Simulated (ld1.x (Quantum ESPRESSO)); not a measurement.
# Pseudopotential generation for Pt: PAW, PBEsol

Aim: build the potential from the settings below, then test how well it stands in for the atom: other configurations, scattering, ghost states and the plane-wave cutoff that it needs.

Method: ld1.x (Quantum ESPRESSO) 7.5, PBEsol, scalar-relativistic.

## (1) The atom and the settings

Typed settings, in words:

```json
{
  "element": "platinum (Pt, Z = 78)",
  "type": "PAW",
  "frozen core": "[Kr] 4d10 4f14 5s2",
  "valence charge": "16",
  "reference configuration": "5p6 5d9 6s0 6p0 (charge +1)",
  "partial waves": "6s (bound, empty): rcut 2.15, rcutus 2.30 bohr; 6s channel at 0.05 Ry: rcut 2.15, rcutus 2.30 bohr; 5p (bound): rcut 1.60, rcutus 2.00 bohr; 6p (bound, empty): rcut 1.60, rcutus 2.00 bohr; 5d (bound): rcut 1.60, rcutus 1.85 bohr; 5d channel at 0.75 Ry: rcut 1.60, rcutus 1.85 bohr",
  "local potential": "all-electron potential smoothed inside 1.60 bohr (lloc = -1)",
  "core correction": "Bessel-smoothed model core, default radius (core density twice the valence density)",
  "augmentation charge": "PSQ, radius 1.65 bohr"
}
```

The outer shells as boxes (Hund's rule for the drawing; the calculation is spin-unpolarised):

```
[Kr] core
4d [↑↓][↑↓][↑↓][↑↓][↑↓]
4f [↑↓][↑↓][↑↓][↑↓][↑↓][↑↓][↑↓]
5s [↑↓]
5p [↑↓][↑↓][↑↓]
5d [↑↓][↑↓][↑↓][↑↓][↑ ]
6s [  ]
6p [  ][  ][  ]
```

## (2) Generation

Pt.in

```
 &input
   title='Pt', zed=78., rel=1, dft='PBESOL', iswitch=3,
   config='[Xe] 4f14 5d9 6s0 6p0',
   nld=3, rlderiv=2.50, eminld=-7.0, emaxld=5.0, deld=0.02
 /
 &inputp
   pseudotype=3, lpaw=.true., tm=.true., lloc=-1, rcloc=1.60,
   nlcc=.true., new_core_ps=.true.,
   which_augfun='PSQ', rmatch_augfun=1.65,
   file_pseudopw='Pt.UPF', file_wfcaegen='ae.wfc', file_wfcncgen='nc.wfc', file_beta='beta', file_chi='chi', file_wfcusgen='us.wfc'
 /
6
6S  1  0   0.00   0.00  2.15  2.30  0.0
6S  1  0   0.00   0.05  2.15  2.30  0.0
5P  2  1   6.00   0.00  1.60  2.00  0.0
6P  3  1   0.00   0.00  1.60  2.00  0.0
5D  3  2   9.00   0.00  1.60  1.85  0.0
5D  3  2   0.00   0.75  1.60  1.85  0.0
 &test
   configts(1)='5p6 5d9 6s0 6p0'
 /
```

Command:

```sh
$ ld1.x < Pt.in > Pt.out
```

The output, Pt.out (without the banner and most projector matrices):

```text
     Program LD1 v.7.5
     --------------------------- All-electron run ----------------------------

     Pt
     scalar relativistic calculation

     atomic number is 78.00
     dft =PBESOL   lsd =0 sic =0 latt =0  beta=0.20 tr2=1.0E-14
     Exchange-correlation= PBESOL
                           (   1   4  10   8   0   0   0)
     mesh =1277 r(mesh) =  98.81913 a.u. xmin = -7.00 dx = 0.01250
     1 Ry =  13.60569312 eV, c = 137.03599908

     n l     nl                  e(Ry)          e(Ha)          e(eV)
     1 0     1S 1( 2.00)     -5763.7326     -2881.8663    -78419.5768
     2 0     2S 1( 2.00)     -1013.0417      -506.5208    -13783.1342
     2 1     2P 1( 6.00)      -878.0232      -439.0116    -11946.1140
     3 0     3S 1( 2.00)      -238.4018      -119.2009     -3243.6217
     3 1     3P 1( 6.00)      -199.0921       -99.5461     -2708.7867
     4 0     4S 1( 2.00)       -51.6765       -25.8382      -703.0940
     4 1     4P 1( 6.00)       -38.7863       -19.3931      -527.7144
     3 2     3D 1(10.00)      -156.4777       -78.2389     -2128.9881
     5 0     5S 1( 2.00)        -8.0934        -4.0467      -110.1159
     5 1     5P 1( 6.00)        -4.7280        -2.3640       -64.3279
     4 2     4D 1(10.00)       -23.1423       -11.5711      -314.8670
     4 3     4F 1(14.00)        -5.7570        -2.8785       -78.3286
     5 2     5D 1( 9.00)        -1.0534        -0.5267       -14.3329
     6 0     6S 1( 0.00)        -0.9477        -0.4738       -12.8936
     6 1     6P 1( 0.00)        -0.4824        -0.2412        -6.5640

     final scf error:  3.1E-16 reached in  33 iterations

     Etot =  -36816.055030 Ry,  -18408.027515 Ha, -500907.946740 eV

     Ekin =   41067.485158 Ry,   20533.742579 Ha,  558751.600391 eV
     Encl =  -91463.312102 Ry,  -45731.656051 Ha,-1244421.756476 eV
     Eh   =   14277.457947 Ry,    7138.728974 Ha,  194254.711410 eV
     Exc  =    -697.686033 Ry,    -348.843017 Ha,   -9492.502065 eV

     normalization and overlap integrals

     s(1S/1S) =  1.000000  <r> =   0.0171  <r2> =    0.0004  r(max) =   0.0106
     s(2S/2S) =  1.000000  <r> =   0.0724  <r2> =    0.0062  r(max) =   0.0612
     s(2P/2P) =  1.000000  <r> =   0.0652  <r2> =    0.0052  r(max) =   0.0507
     s(3S/3S) =  1.000000  <r> =   0.1871  <r2> =    0.0401  r(max) =   0.1726
     s(3P/3P) =  1.000000  <r> =   0.1882  <r2> =    0.0411  r(max) =   0.1726
     s(4S/4S) =  1.000000  <r> =   0.4151  <r2> =    0.1945  r(max) =   0.3890
     s(4P/4P) =  1.000000  <r> =   0.4420  <r2> =    0.2221  r(max) =   0.4089
     s(3D/3D) =  1.000000  <r> =   0.1705  <r2> =    0.0340  r(max) =   0.1396
     s(5S/5S) =  1.000000  <r> =   0.9526  <r2> =    1.0188  r(max) =   0.8657
     s(5P/5P) =  1.000000  <r> =   1.1051  <r2> =    1.3833  r(max) =   0.9810
     s(4D/4D) =  1.000000  <r> =   0.4683  <r2> =    0.2536  r(max) =   0.4193
     s(4F/4F) =  1.000000  <r> =   0.5163  <r2> =    0.3249  r(max) =   0.3842
     s(5D/5D) =  1.000000  <r> =   1.6444  <r2> =    3.2262  r(max) =   1.2596
     s(6S/6S) =  1.000000  <r> =   2.6900  <r2> =    8.2027  r(max) =   2.2951
     s(6P/6P) =  1.000000  <r> =   3.7030  <r2> =   15.6818  r(max) =   3.0596

     ------------------------ End of All-electron run ------------------------

     --------------------- Generating PAW atomic setup --------------------

      Generating local potential from pseudized AE potential:
      Matching radius rcloc =   1.6000

      Local pseudo, rcloc= 1.597 Estimated cut-off energy=     9.70 Ry

      Computing core charge for nlcc:

       r > 0.80 : true rho core
      Core charge pseudized with two Bessel functions
      Integrated core pseudo-charge :  27.40
      Wfc-us  6S rcutus= 2.324  Estimated cut-off energy=     8.27 Ry
      Wfc-us  6S rcutus= 2.324  Estimated cut-off energy=     9.85 Ry
      Wfc-us  5P rcutus= 2.000  Estimated cut-off energy=    21.99 Ry
      Wfc-us  6P rcutus= 2.000  Estimated cut-off energy=    41.15 Ry
      Wfc-us  5D rcutus= 1.856  Estimated cut-off energy=    33.61 Ry
      Wfc-us  5D rcutus= 1.856  Estimated cut-off energy=    47.14 Ry

     Required augmentation: PSQ   radius:    1.650000

     Q pseudized with Bessel functions
     Expected ecutrho=     153.5707 due to l1=  2   l2=  2

     Estimated PAW energy = -846.783230 Ryd

     The PAW screened D coefficients
     1.47648     1.39045     0.00000     0.00000     0.00000     0.00000
     1.39045     1.31311     0.00000     0.00000     0.00000     0.00000
     0.00000     0.00000    -1.54320     1.84549     0.00000     0.00000
     0.00000     0.00000     1.84549     1.30381     0.00000     0.00000
     0.00000     0.00000     0.00000     0.00000    -0.11856    -0.00223
     0.00000     0.00000     0.00000     0.00000    -0.00223     0.03464

     The PAW descreened D coefficients (US)
     1.35206     1.20910     0.00000     0.00000     0.00000     0.00000
     1.20910     1.08381     0.00000     0.00000     0.00000     0.00000
     0.00000     0.00000     3.29351    -0.70907     0.00000     0.00000
     0.00000     0.00000    -0.70907    -3.80892     0.00000     0.00000
     0.00000     0.00000     0.00000     0.00000     1.25148     0.89134
     0.00000     0.00000     0.00000     0.00000     0.89134     0.57856

     ------------------- End of pseudopotential generation -------------------

     [... the all-electron block is printed once more ...]


     Computing logarithmic derivative in   2.48945
     Computing logarithmic derivative in   2.48945
     Computing the partial wave expansion
     R is outside the sphere for l=    0 j= 0.00
     R is outside the sphere for l=    0 j= 0.00
     R is outside the sphere for l=    1 j= 0.00
     R is outside the sphere for l=    1 j= 0.00
     R is outside the sphere for l=    2 j= 0.00
     R is outside the sphere for l=    2 j= 0.00

     ---------------------- Testing the pseudopotential ----------------------

     Pt
     scalar relativistic calculation

     atomic number is 78.00   valence charge is 16.00
     dft = SLA  PW   PSX  PSC   lsd =0 sic =0 latt =0  beta=0.20 tr2=1.0E-14
     mesh =1277 r(mesh) =  98.81913 xmin = -7.00 dx = 0.01250

     n l     nl             e AE (Ry)        e PS (Ry)    De AE-PS (Ry)
     2 1     5P   1( 6.00)       -4.72801       -4.72801        0.00000
     3 2     5D   1( 9.00)       -1.05345       -1.05345        0.00001
     1 0     6S   1( 0.00)       -0.94766       -0.94766        0.00000
     3 1     6P   1( 0.00)       -0.48245       -0.48245       -0.00000

     eps = 3.5E-16  iter =  6

     Etot =  -36816.055030 Ry,  -18408.027515 Ha, -500907.946740 eV
     Etotps =  -846.783248 Ry,    -423.391624 Ha,  -11521.073013 eV

     Ekin =     324.251750 Ry,     162.125875 Ha,    4411.669811 eV
     Encl =    -617.412375 Ry,    -308.706188 Ha,   -8400.323306 eV
     Ehrt =     144.063406 Ry,      72.031703 Ha,    1960.082493 eV
     Ecxc =    -697.686029 Ry,    -348.843015 Ha,   -9492.502010 eV
     (Ecc =    -102.335505 Ry,     -51.167753 Ha,   -1392.345478 eV)

     ---------------------- End of pseudopotential test ----------------------
```

Run time: 3.8 s. Hardware: 1 thread, shared host. (Generation and the later configuration tests together.)

All-electron and pseudo partial waves u(r) = r·R(r), from the program's wave files:

```
r (bohr)    5d AE   5d PS
   0.115   0.2649  0.0024
   0.230  -0.1437  0.0187
   0.345  -0.3988  0.0597
   0.460  -0.2781  0.1306
   0.575   0.0042  0.2303
   0.690   0.2929  0.3509
   0.805   0.5252  0.4800
   0.920   0.6875  0.6033
   1.035   0.7868  0.7070
   1.150   0.8365  0.7813
   1.265   0.8501  0.8216
   1.380   0.8387  0.8293
   1.495   0.8109  0.8106
   1.610   0.7730  0.7745
   1.725   0.7294  0.7299
   1.840   0.6829  0.6829
   1.955   0.6357  0.6357
   2.070   0.5891  0.5891
   2.185   0.5439  0.5439
   2.300   0.5007  0.5007
   2.415   0.4598  0.4598
   2.530   0.4214  0.4214
   2.645   0.3854  0.3854
   2.760   0.3520  0.3520
   2.875   0.3211  0.3211
   2.990   0.2925  0.2925
```

## (3) Configuration tests

Pt.test.in

```
 &input
   title='Pt', zed=78., rel=1, dft='PBESOL', iswitch=2,
   config='[Xe] 4f14 5d9 6s0 6p0'
 /
 &test
   file_pseudo='Pt.UPF', nconf=8,
   configts(1)='5p6 5d9 6s0 6p0',
   configts(2)='5p6 5d9 6s1 6p0',
   configts(3)='5p6 5d8 6s0 6p0',
   configts(4)='5p6 5d7 6s0 6p0',
   configts(5)='5p5 5d9 6s1 6p0',
   configts(6)='5p6 5d9 6s0.5 6p0',
   configts(7)='5p6 5d8 6s2 6p0',
   configts(8)='5p6 5d9 6s0 6p1'
 /
```

Command:

```sh
$ ld1.x < Pt.test.in > Pt.test.out
```

Pt.test.out, the pseudopotential blocks:

```text
     ---------------------- Testing the pseudopotential ----------------------

     Pt
     scalar relativistic calculation

     atomic number is 78.00   valence charge is 16.00
     dft =SLA  PW   PSX  PSC   lsd =0 sic =0 latt =0  beta=0.20 tr2=1.0E-14
     mesh =1277 r(mesh) =  98.81913 xmin = -7.00 dx = 0.01250

     n l     nl             e AE (Ry)        e PS (Ry)    De AE-PS (Ry)
     2 1     5P   1( 6.00)       -4.72801       -4.72801        0.00000
     3 2     5D   1( 9.00)       -1.05345       -1.05345        0.00001
     1 0     6S   1( 0.00)       -0.94766       -0.94766        0.00000
     3 1     6P   1( 0.00)       -0.48245       -0.48245       -0.00000

     eps = 3.1E-16  iter =  6

     Etot =  -36816.055030 Ry,  -18408.027515 Ha, -500907.946740 eV
     Etotps =  -846.783248 Ry,    -423.391624 Ha,  -11521.073013 eV

     Ekin =     324.251751 Ry,     162.125875 Ha,    4411.669815 eV
     Encl =    -617.412375 Ry,    -308.706188 Ha,   -8400.323310 eV
     Ehrt =     144.063406 Ry,      72.031703 Ha,    1960.082493 eV
     Ecxc =    -697.686029 Ry,    -348.843015 Ha,   -9492.502010 eV
     (Ecc =    -102.335505 Ry,     -51.167753 Ha,   -1392.345478 eV)

     ---------------------- End of pseudopotential test ----------------------
```

7 tests gave no usable energy difference (5p6 5d9 6s1 6p0; 5p6 5d8 6s0 6p0; 5p6 5d7 6s0 6p0; 5p5 5d9 6s1 6p0; others); the test run stopped with "negative rho".

## (4) Does it scatter like the atom?

Taken from the files of the generation run. The phase is arctan(r·u′/u) with u = r·R, unwrapped, with energies in Ry. A pole is an energy at which the radial function vanishes at the test radius. The pseudo phase is shifted by a multiple of π to meet the all-electron one at the reference energy. Levels narrower than the energy grid can be missing from the poles. Where the grid stepped over a known ghost or core level, its pole and its step of π were put in at the level's energy. Left out: p, where the overlap operator is not positive , so their phases aren't trusted. The last column is the largest difference on the grid between −1 and +1 Ry.

| channel | radius (bohr) | reference (Ry) | poles AE | poles PS | window around the reference with phases within 0.05 rad (Ry) | largest difference near zero (rad) |
| --- | --- | --- | --- | --- | --- | --- |
| s | 2.49 | -0.95 | 1.55 | 1.54 | below 4.5 | 0.000 |
| d | 2.49 | -1.05 | -0.57 | -1.10, -0.57 | above -1.1 | 0.000 |

Phases (rad) along the scan:

```
E (Ry)    d AE    d PS    s AE    s PS
 -7.00   1.411   4.553   1.400   1.397
 -6.48   1.404   4.546   1.389   1.387
 -5.96   1.396   4.537   1.378   1.377
 -5.44   1.386   4.528   1.364   1.363
 -4.92   1.375   4.516   1.348   1.347
 -4.40   1.360   4.502   1.327   1.326
 -3.88   1.342   4.483   1.299   1.299
 -3.36   1.317   4.458   1.261   1.260
 -2.84   1.280   4.421   1.203   1.203
 -2.32   1.215   4.356   1.105   1.104
 -1.80   1.050   4.190   0.901   0.901
 -1.28  -0.092   3.043   0.349   0.349
 -0.76  -1.472  -1.472  -0.688  -0.688
 -0.24  -1.672  -1.672  -1.196  -1.196
  0.28  -1.773  -1.773  -1.388  -1.389
  0.80  -1.867  -1.867  -1.487  -1.487
  1.32  -1.998  -1.998  -1.549  -1.550
  1.84  -2.247  -2.244  -1.596  -1.597
  2.36  -2.867  -2.848  -1.635  -1.637
  2.88  -3.805  -3.777  -1.672  -1.676
  3.40  -4.257  -4.239  -1.712  -1.721
  3.92  -4.444  -4.430  -1.761  -1.779
  4.44  -4.542  -4.530  -1.826  -1.872
  4.96  -4.604  -4.593  -1.930  -2.073
```

## (5) Plane-wave convergence, by spherical Bessel functions

This step uses the generator's waves and projectors in a separate script. Basis: spherical Bessel functions vanishing at 20 bohr, q² up to the cutoff; potential fixed at the reference.

No cutoffs are read. The overlap operator is not positive in p (lowest eigenvalue -0.331), so the test is not defined there. Ghost test: ghost states, bound below the all-electron valence or empty levels of the same l: s at -114.4 eV, d at -15.0 eV (p not tested).

## (6) Summary of results

| quantity | value |
| --- | --- |
| cutoffs | not determined |
| bound ghosts | s at -114.37 eV, d at -14.95 eV |
| configuration tests | no usable energy difference |
| largest phase difference near zero energy, channels read | 0.000 rad |
| lowest eigenvalue of the overlap (Bessel basis) | -0.331 (p) |
| density cutoff estimated by the generator | 154 Ry |

Close by lies the frozen 5s level (-110.1 eV). The overlap operator is not positive definite in p, so a plane-wave run would break down once the basis is large enough. The test run broke off, so later configurations gave nothing; no test gave an energy difference. No cutoffs are read. Near zero energy the phases of the channels with partial waves that could be evaluated agree within 0.001 rad. The pseudo curves have a pole with no partner nearby in the atom's: d at -1.10 Ry.
